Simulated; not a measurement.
**HF/STO-3G run of C3H7BO (SMILES BCC(C)=O)**

What is the vertical singlet–triplet gap of C3H7BO at HF/STO-3G? 

The results are computed with an electronic-structure code.

46 further runs of the same task are left out: 46 set aside as unsound or not needed. Runs told in other sessions of the task aren't counted.

## Step 1: The system as given

C3H7BO: 12 atoms, total charge 0, spin state singlet. SMILES: `BCC(C)=O`. The coordinates come from a PBE0-D4/def2-TZVP relaxation. This is one conformer, not always the lowest.

Bond lengths: B1–C2 1.557 Å, C2–C3 1.504 Å, C3–C4 1.505 Å, C3–O5 1.206 Å, B1–H6 1.195 Å, B1–H7 1.197 Å, C2–H8 1.107 Å, C2–H9 1.092 Å, C4–H10 1.088 Å, C4–H11 1.092 Å, C4–H12 1.095 Å. Some angles: B1–C2–C3 115.3°, C2–C3–C4 117.0°, C2–C3–O5 120.9°, C4–C3–O5 122.0°, B1–C2–H8 100.6°, B1–C2–H9 112.9°, C3–C2–H8 109.6°, C3–C2–H9 110.4°, C2–B1–H6 119.8°, C2–B1–H7 121.1°.

## Step 2: A single-point energy at HF/STO-3G

File in.yaml:

```yaml
crystal:
  periodic: [false, false, false]
  atoms:
    - {symbol: B, position_ang: [-1.581200, 0.801000, 0.222700]}
    - {symbol: C, position_ang: [-0.384500, 0.117100, 0.946500]}
    - {symbol: C, position_ang: [0.927400, 0.170900, 0.212200]}
    - {symbol: C, position_ang: [1.083400, -0.737900, -0.977300]}
    - {symbol: O, position_ang: [1.804700, 0.920200, 0.564200]}
    - {symbol: H, position_ang: [-2.525100, 1.170600, 0.856000]}
    - {symbol: H, position_ang: [-1.603000, 0.910600, -0.969000]}
    - {symbol: H, position_ang: [-0.743000, -0.928900, 0.990700]}
    - {symbol: H, position_ang: [-0.259300, 0.457700, 1.976000]}
    - {symbol: H, position_ang: [1.975700, -0.468400, -1.539000]}
    - {symbol: H, position_ang: [0.203200, -0.697900, -1.623000]}
    - {symbol: H, position_ang: [1.178600, -1.770300, -0.625900]}
basis:
  gaussian: {orbitals: STO-3G}
hamiltonian: {xc: hf}
output: {orbitals: {seedname: orbitals}}
accuracy: high
```

Command:

```bash
$ dft run in.yaml --threads 1 --pin off --max-ram 2610MiB --events-out events.jsonl --progress --plain --runs-dir runs
```

What it wrote:

```text
Warning: RAYON_NUM_THREADS=1 ignored (pool sized by the plan → 1); use --threads N
Functional definition: HF
  name "HF"
  exchange = exact_x
  correlation = 0
689 factors; integrals over basis functions are off by at most 2.5e-9 eV
mean field evaluation 1: about -5831.2028 eV, gradient 3.6e1 eV
mean field evaluation 2: about -5831.4106 eV, gradient 3.6e1 eV
mean field evaluation 4: about -5836.0053 eV, gradient 3.0e0 eV
mean field evaluation 8: about -5836.0681 eV, gradient 9.3e-2 eV
mean field -5836.06811250 eV, -214.4715473055 hartree, gradient 1.4e-8 eV, S^2 0.000000; 0 other end points of the search recorded, 0 dependent functions left out
reference -5836.06811250 eV, -214.4715473055 hartree; 19, 19 occupied and 13, 13 virtual orbitals, 689 factors
Total energy: -5836.06811250 eV, -214.4715473055 hartree
```

It took 0.37 s on 1 thread of Arm Neoverse V2, shared host.

## Step 3: The triplet, same level

in.yaml, as its differences from that of step 2:

```diff
@@ -17,4 +17,5 @@
   gaussian: {orbitals: STO-3G}
+magnetization: {spin_polarized: true, initial_magnetization: 2}
 hamiltonian: {xc: hf}
+accuracy: high
 output: {orbitals: {seedname: orbitals}}
-accuracy: high
```

Command:

```bash
$ dft run in.yaml --threads 1 --pin off --max-ram 2610MiB --events-out events.jsonl --progress --plain --runs-dir runs
```

What it wrote:

```text
Warning: RAYON_NUM_THREADS=1 ignored (pool sized by the plan → 1); use --threads N
[... 4 set-up lines as earlier in the session ...]
689 factors; integrals over basis functions are off by at most 2.5e-9 eV
mean field evaluation 1: about -5828.0813 eV, gradient 2.0e1 eV
mean field evaluation 2: about -5828.3275 eV, gradient 2.0e1 eV
mean field evaluation 4: about -5833.0955 eV, gradient 4.6e0 eV
mean field evaluation 8: about -5833.7135 eV, gradient 1.0e-1 eV
mean field evaluation 16: about -5833.7108 eV, gradient 2.1e-8 eV
mean field evaluation 32: about -5831.7873 eV, gradient 1.2e1 eV
mean field -5833.71082982 eV, -214.3849187646 hartree, gradient 2.1e-8 eV, S^2 2.005398; 0 other end points of the search recorded, 0 dependent functions left out
reference -5833.71082982 eV, -214.3849187646 hartree; 20, 18 occupied and 12, 14 virtual orbitals, 689 factors
Total energy: -5833.71082982 eV, -214.3849187646 hartree
```

It took 0.53 s on 1 thread of Arm Neoverse V2, shared host.

## Step 4: What came out

Level: HF/STO-3G.

| quantity | value |
| --- | --- |
| singlet: total energy | -214.47155 Eh |
| singlet: HOMO energy | -8.61 eV |
| singlet: LUMO energy | 6.67 eV |
| singlet: HOMO–LUMO gap | 15.28 eV |
| triplet: total energy | -214.38492 Eh |
| triplet: HOMO energy (highest over α and β) | -4.92 eV |
| triplet: LUMO energy (lowest over α and β) | 6.67 eV |
| triplet: ⟨S²⟩ | 2.005 |
| vertical energy of the triplet above the singlet | 2.357 eV |

**Reading.** At this shape the triplet lies 2.36 eV (54 kcal/mol) above the singlet. In a minimal basis such a difference can be off by several eV, whatever the method.
